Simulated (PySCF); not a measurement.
# C7H9F: runs on many settings, part 2 of 2

PySCF 2.14.0. Atoms count from 0.

## 5. J couplings: HSE06/cc-pVDZ

Job settings and geometry (Å):

```
{"job": {"kind": "j", "xc": "HSE06", "basis": "cc-pVDZ", "scf": {"aux": "sto-3g", "max_cycle": 78}}, "charge": 0, "multiplicity": 1}
C      2.221343     0.433655     0.364838
C      1.107243     0.119029     0.086684
C      0.530951    -1.034346    -0.342689
C     -0.701551    -0.384934    -0.323438
C     -1.609898    -0.860914     0.579984
F     -2.101600    -1.927337     0.188122
C     -0.053184     0.742117     0.088635
C     -0.413412     1.846758     0.347782
H      2.433466     1.329204     0.667951
H      2.957808    -0.193090     0.299495
H      0.605639    -1.786734     0.280959
H      0.823072    -1.330396    -1.229613
H     -1.131800    -0.308149    -1.204035
H     -1.187220    -1.043679     1.451611
H     -2.357940    -0.229711     0.696751
H      0.214174     2.528114     0.631364
H     -1.343390     2.111242     0.280633
```

Level: HSE06/cc-pVDZ indirect spin-spin coupling, non-relativistic, gas phase.

Log:

```text
final grid: 138408 points
cycle   1  E = -376.4549359099  dE =  3.003e+00  |g| = 4.795e-01  |ddm| = 1.092e+01
cycle   2  E = -376.5148147917  dE = -5.988e-02  |g| = 2.369e-01  |ddm| = 2.724e+00
cycle   3  E = -376.5257238833  dE = -1.091e-02  |g| = 1.024e-01  |ddm| = 6.347e-01
cycle   4  E = -376.5277542748  dE = -2.030e-03  |g| = 2.565e-02  |ddm| = 3.151e-01
cycle   5  E = -376.5278969695  dE = -1.427e-04  |g| = 4.446e-03  |ddm| = 6.858e-02
cycle   6  E = -376.5279005043  dE = -3.535e-06  |g| = 2.170e-03  |ddm| = 1.146e-02
cycle   7  E = -376.5279016641  dE = -1.160e-06  |g| = 7.354e-04  |ddm| = 4.384e-03
cycle   8  E = -376.5279017690  dE = -1.048e-07  |g| = 1.446e-04  |ddm| = 1.491e-03
cycle   9  E = -376.5279017735  dE = -4.585e-09  |g| = 3.343e-05  |ddm| = 2.987e-04
cycle  10  E = -376.5279017738  dE = -2.278e-10  |g| = 1.013e-05  |ddm| = 7.860e-05
converged SCF energy = -376.5279017738

Indirect spin-spin couplings (Hz)
  i      j    bonds     total        FC       PSO       DSO        SD
  0 C    1 C    1     28.358    34.802    -6.761     0.318         -
  0 C    2 C    2     -0.168    -0.049    -0.051    -0.069         -
  0 C    3 C    3      7.295     7.283     0.135    -0.122         -
  0 C    4 C    4      0.404     0.430     0.045    -0.071         -
  0 C    5 F    5      0.360     0.532     0.067    -0.310     0.071
  0 C    6 C    2     -1.808    -1.787     0.027    -0.048         -
  0 C    7 C    3      0.099     0.239    -0.089    -0.051         -
  0 C    8 H    1    129.446   128.817    -0.457     1.086         -
  0 C    9 H    1    135.484   134.827    -0.424     1.081         -
  0 C   10 H    3      2.722     2.937     0.034    -0.249         -
  0 C   11 H    3      2.612     2.834     0.067    -0.289         -
  0 C   15 H    4     -0.714    -0.654    -0.153     0.094         -
  0 C   16 H    4     -1.251    -1.046     0.303    -0.508         -
  1 C    2 C    1     34.448    34.282    -0.246     0.412         -
  1 C    3 C    2     -6.190    -6.166    -0.160     0.136         -
  1 C    4 C    3      0.288     0.276     0.018    -0.007         -
  1 C    5 F    4     -1.208    -1.241     0.362    -0.288    -0.042
  1 C    6 C    1     40.144    41.370    -1.718     0.492         -
  1 C    7 C    2     -1.963    -1.929     0.016    -0.051         -
  1 C    8 H    2      3.254     5.229    -1.484    -0.491         -
  1 C    9 H    2      2.726     4.671    -1.430    -0.515         -
  1 C   10 H    2     -0.217    -0.395     0.191    -0.013         -
  1 C   11 H    2      0.026    -0.149     0.230    -0.055         -
  1 C   12 H    3      2.356     2.613     0.108    -0.365         -
  1 C   14 H    4     -0.421    -0.316     0.251    -0.356         -
  1 C   15 H    3      5.150     5.270    -0.121     0.001         -
  1 C   16 H    3      6.898     7.265     0.231    -0.598         -
  2 C    3 C    1     36.373    35.714     0.255     0.405         -
  2 C    4 C    2     -2.138    -2.104    -0.093     0.059         -
  2 C    5 F    3      1.782     1.715     0.115     0.037    -0.085
  2 C    6 C    2     -6.446    -6.398    -0.161     0.113         -
  2 C    7 C    3      7.292     7.312     0.118    -0.138         -
  2 C    8 H    3      6.444     6.744     0.339    -0.639         -
  2 C    9 H    3      3.956     3.981     0.000    -0.025         -
  2 C   10 H    1    136.586   135.299    -0.372     1.659         -
  2 C   11 H    1    136.418   135.147    -0.278     1.549         -
  2 C   12 H    2     -0.098    -0.355     0.330    -0.073         -
  2 C   13 H    3      2.604     2.448    -0.075     0.231         -
  2 C   14 H    3      5.720     5.897     0.385    -0.561         -
  2 C   15 H    4     -0.358    -0.199     0.340    -0.499         -
  2 C   16 H    4     -0.295    -0.150     0.352    -0.497         -
  3 C    4 C    1     38.746    39.315    -1.014     0.445         -
  3 C    5 F    2     18.891    20.094    -1.842     0.129     0.510
  3 C    6 C    1     30.371    30.185    -0.284     0.470         -
  3 C    7 C    2     -0.507    -0.320    -0.147    -0.040         -
  3 C    8 H    4     -0.203    -0.070     0.313    -0.446         -
  3 C    9 H    4     -0.290    -0.178     0.322    -0.435         -
  3 C   10 H    2      3.387     3.079     0.332    -0.024         -
  3 C   11 H    2      0.611     0.333     0.312    -0.034         -
  3 C   12 H    1    120.356   118.545    -0.227     2.039         -
  3 C   13 H    2      6.620     6.714    -0.163     0.070         -
  3 C   14 H    2      2.507     2.582    -0.152     0.077         -
  3 C   15 H    3      5.036     5.366     0.247    -0.578         -
  3 C   16 H    3      3.240     3.249    -0.066     0.058         -
  4 C    5 F    1    -77.951   -86.906     0.366     1.259     7.331
  4 C    6 C    2     -2.403    -2.422    -0.092     0.111         -
  4 C    7 C    3      1.210     1.214    -0.019     0.015         -
  4 C   10 H    3      5.235     5.120    -0.219     0.333         -
  4 C   11 H    3      2.076     2.212     0.268    -0.404         -
  4 C   12 H    2     -2.607    -2.542    -0.131     0.065         -
  4 C   13 H    1    123.617   122.964    -1.225     1.878         -
  4 C   14 H    1    122.479   121.825    -1.163     1.816         -
  4 C   15 H    4     -1.033    -0.953     0.229    -0.309         -
  4 C   16 H    4     -0.655    -0.771    -0.110     0.226         -
  5 F    6 C    3      9.720    10.710    -0.926    -0.323     0.260
  5 F    7 C    4     -0.576    -0.164     0.072    -0.329    -0.155
  5 F    8 H    6     -0.322     0.080     0.814    -1.218     0.001
  5 F   10 H    4      0.977    -0.049     0.578     0.673    -0.225
  5 F   12 H    3      4.300     3.637     0.803     0.170    -0.310
  5 F   13 H    2     50.570    44.685     8.669    -1.258    -1.527
  5 F   14 H    2     52.845    47.392     8.444    -1.367    -1.624
  5 F   15 H    5      0.794     1.165     0.975    -1.542     0.195
  6 C    7 C    1     28.377    34.781    -6.736     0.332         -
  6 C    8 H    3      4.996     5.108    -0.129     0.018         -
  6 C    9 H    3      7.209     7.572     0.231    -0.594         -
  6 C   10 H    3      3.088     3.343     0.136    -0.391         -
  6 C   11 H    3      2.264     2.514     0.136    -0.386         -
  6 C   12 H    2     -1.442    -1.649     0.152     0.055         -
  6 C   13 H    3      0.436     0.237    -0.097     0.296         -
  6 C   14 H    3      1.654     1.595    -0.143     0.201         -
  6 C   15 H    2      3.038     4.976    -1.480    -0.458         -
  6 C   16 H    2      2.569     4.497    -1.457    -0.472         -
  7 C    8 H    4     -0.692    -0.634    -0.158     0.101         -
  7 C    9 H    4     -1.241    -1.035     0.302    -0.509         -
  7 C   10 H    4      0.502     0.652     0.409    -0.559         -
  7 C   11 H    4      0.362     0.508     0.401    -0.548         -
  7 C   12 H    3      2.674     2.889     0.008    -0.223         -
  7 C   15 H    1    131.068   130.371    -0.427     1.124         -
  7 C   16 H    1    136.364   135.633    -0.399     1.130         -
  8 H    9 H    2      0.015     1.298     3.508    -4.791         -
  8 H   10 H    4     -2.881    -2.085     1.400    -2.196         -
  8 H   11 H    4     -2.901    -2.083     1.457    -2.274         -
  8 H   13 H    6     -0.181     0.005     0.443    -0.629         -
  8 H   14 H    6     -0.235     0.089     0.785    -1.109         -
  8 H   15 H    5      0.917     0.257    -1.608     2.268         -
  9 H   10 H    4     -1.577    -1.590    -0.104     0.117         -
  9 H   11 H    4     -1.563    -1.524     0.017    -0.055         -
  9 H   13 H    6     -0.183    -0.018     0.420    -0.585         -
  9 H   14 H    6     -0.431     0.017     1.062    -1.510         -
  9 H   16 H    5      0.256     0.960     1.391    -2.095         -
 10 H   11 H    2    -10.282    -9.852     2.204    -2.635         -
 10 H   12 H    3      3.233     4.115     1.968    -2.851         -
 10 H   13 H    4      0.833    -0.040    -1.630     2.503         -
 10 H   14 H    4     -0.887    -0.180     1.520    -2.227         -
 10 H   16 H    5     -0.165     0.427     1.364    -1.955         -
 11 H   12 H    3      5.465     5.068    -0.247     0.645         -
 11 H   13 H    4     -0.817    -0.230     1.468    -2.055         -
 11 H   14 H    4      0.537     1.287     1.747    -2.498         -
 11 H   15 H    5     -0.166     0.421     1.283    -1.869         -
 12 H   13 H    3      9.789    11.135     2.457    -3.802         -
 12 H   14 H    3      3.804     3.742     0.328    -0.266         -
 12 H   15 H    4     -2.924    -2.135     1.362    -2.152         -
 12 H   16 H    4     -1.653    -1.702    -0.148     0.197         -
 13 H   14 H    2     -5.963    -5.285     1.654    -2.331         -
 13 H   15 H    5     -0.223     0.081     0.700    -1.004         -
 14 H   15 H    5     -0.354     0.031     0.740    -1.126         -
 14 H   16 H    5      0.802     0.054    -1.616     2.364         -
 15 H   16 H    2     -0.148     1.073     3.455    -4.676         -
```

Run time: 23 s. Hardware: 1 thread of Intel Xeon Platinum 8488C, shared host; peak memory 0.51 GiB.

A normal end doesn't make this result sound: all coordinates were scaled by 0.9; the fitting basis sto-3g is not made for Coulomb and exchange fitting here. Its HOMO lies at -5.26 eV, against -6.82 eV in step 2 (PBE0/pcSseg-1), a different level, so the two don't compare directly.

## 6. Shielding tensors: BHandHLYP/6-31G*

Job settings and geometry (Å):

```
{"job": {"kind": "nmr", "xc": "BHandHLYP", "basis": "6-31G*", "pop": false, "scf": {"aux": "def2-universal-jkfit", "guess": "vsap"}}, "charge": 0, "multiplicity": 1}
C      2.468159     0.481839     0.405375
C      1.230270     0.132254     0.096315
C      0.589945    -1.149273    -0.380766
C     -0.779501    -0.427705    -0.359376
C     -1.788775    -0.956571     0.644427
F     -2.335111    -2.141486     0.209025
C     -0.059093     0.824574     0.098483
C     -0.459347     2.051953     0.386424
H      2.703851     1.476893     0.742168
H      3.286453    -0.214544     0.332772
H      0.672932    -1.985260     0.312177
H      0.914524    -1.478218    -1.366237
H     -1.257555    -0.342388    -1.337817
H     -1.319133    -1.159643     1.612901
H     -2.619933    -0.255234     0.774168
H      0.237971     2.809015     0.701515
H     -1.492656     2.345825     0.311814
```

With the program's defaults for keys left out, this is: GIAO BHandHLYP/6-31G* NMR shielding, non-relativistic, gas phase.

Log:

```text
final grid: 138408 points
cycle   1  E = -368.0905412616  dE =  1.835e+00  |g| = 3.634e+00  |ddm| = 1.859e+01
cycle   2  E = -355.0397361580  dE =  1.305e+01  |g| = 7.919e+00  |ddm| = 2.016e+01
cycle   3  E = -371.5100634162  dE = -1.647e+01  |g| = 8.258e-01  |ddm| = 8.882e+00
cycle   4  E = -371.6512187231  dE = -1.412e-01  |g| = 4.536e-01  |ddm| = 1.449e+00
cycle   5  E = -371.7065302478  dE = -5.531e-02  |g| = 6.016e-02  |ddm| = 5.543e-01
cycle   6  E = -371.7072369467  dE = -7.067e-04  |g| = 4.347e-02  |ddm| = 1.145e-01
cycle   7  E = -371.7077152849  dE = -4.783e-04  |g| = 7.236e-03  |ddm| = 4.471e-02
cycle   8  E = -371.7077288074  dE = -1.352e-05  |g| = 2.612e-03  |ddm| = 1.145e-02
cycle   9  E = -371.7077305188  dE = -1.711e-06  |g| = 9.216e-04  |ddm| = 4.049e-03
cycle  10  E = -371.7077307323  dE = -2.136e-07  |g| = 1.011e-04  |ddm| = 1.873e-03
cycle  11  E = -371.7077307359  dE = -3.604e-09  |g| = 4.380e-05  |ddm| = 1.776e-04
cycle  12  E = -371.7077307364  dE = -4.450e-10  |g| = 1.491e-05  |ddm| = 5.828e-05
converged SCF energy = -371.7077307364

GIAO shielding tensors (ppm)
atom      isotropic    diamagn.    paramagn.     s11        s22        s33       span
  0 C       91.421     263.812    -172.391     -8.666    102.695    180.234    188.899
  1 C       56.458     245.222    -188.764    -47.911     65.510    151.776    199.686
  2 C      164.676     254.042     -89.366    153.335    160.122    180.571     27.237
  3 C      157.304     248.988     -91.684    144.246    157.506    170.159     25.913
  4 C      113.898     242.973    -129.075     82.673    100.510    158.511     75.838
  5 F      435.776     468.571     -32.795    405.375    430.288    471.666     66.291
  6 C       56.042     244.582    -188.541    -47.357     65.995    149.486    196.843
  7 C       92.072     265.136    -173.064     -7.766    101.681    182.300    190.067
  8 H       27.245      32.453      -5.208     24.770     25.864     31.102      6.332
  9 H       27.643      31.110      -3.467     24.951     26.409     31.570      6.619
 10 H       30.091      31.271      -1.180     26.536     29.865     33.871      7.335
 11 H       29.797      30.610      -0.813     26.490     28.531     34.370      7.879
 12 H       29.388      30.561      -1.174     27.054     28.124     32.986      5.933
 13 H       28.043      29.458      -1.415     24.480     29.290     30.358      5.877
 14 H       27.865      29.150      -1.285     23.286     29.491     30.819      7.533
 15 H       27.345      32.355      -5.010     25.151     25.856     31.027      5.876
 16 H       27.769      32.592      -4.824     24.977     26.390     31.939      6.962
```

It took 18 s on 1 thread of Intel Xeon Platinum 8488C, shared host; peak memory 0.67 GiB.

In short: δ C6 140.1, C1 139.6, C0 104.7, C7 104.0, H8 5.38, H15 5.28 ppm.

## 7. Run by run: NMR shifts

Shifts (ppm) of some atoms, chosen among heavy atoms and hydrogens apart, with basis size and wall time:

```
             run     C6     C1     C0    C4    H8   H15      F5  functions  time
   PBE0/pcSseg-1  154.0  153.3  113.3  90.3  5.77  5.69  -247.3        181  25 s
BHandHLYP/6-31G*  140.1  139.6  104.7  82.2  5.38  5.28  -214.0        130  18 s
```

## 8. Outcome

The summary covers parts 1 to 2.

| quantity | value |
| --- | --- |
| 13C shifts against TMS (PBE0/pcSseg-1) | 154.0, 153.3, 113.3, 112.0, 90.3, 43.0, 35.5 ppm |
| 1H shifts against TMS (PBE0/pcSseg-1) | 5.77, 5.69, 5.28, 5.14, 4.83, 4.49, 3.25, 3.00, 2.60 ppm |
| 19F shifts against CFCl3 (PBE0/pcSseg-1) | -247.3 ppm |
| lowest singlet (PBE0/def2-SVPD) | 5.22 eV (238 nm), f = 0.287 |
| lowest triplet | 2.92 eV |
| range of the shift of F5 | -247.3 to -214.0 ppm |
| property runs in this session | 5, of which 1 failed and 1 gave unsound results |

In words: Single values in the summary come from the first sound run of each kind (PBE0/pcSseg-1; PBE0/def2-SVPD), which need not be the best level. The lowest singlet, at 5.22 eV, is HOMO→LUMO 0.98 and is bright. The lowest triplet lies 2.30 eV below the lowest singlet (triplets in Tamm-Dancoff, singlets in full TDDFT). Across the 2 runs the shift of F5 moves most, between -247.3 (PBE0/pcSseg-1) and -214.0 ppm (BHandHLYP/6-31G*).
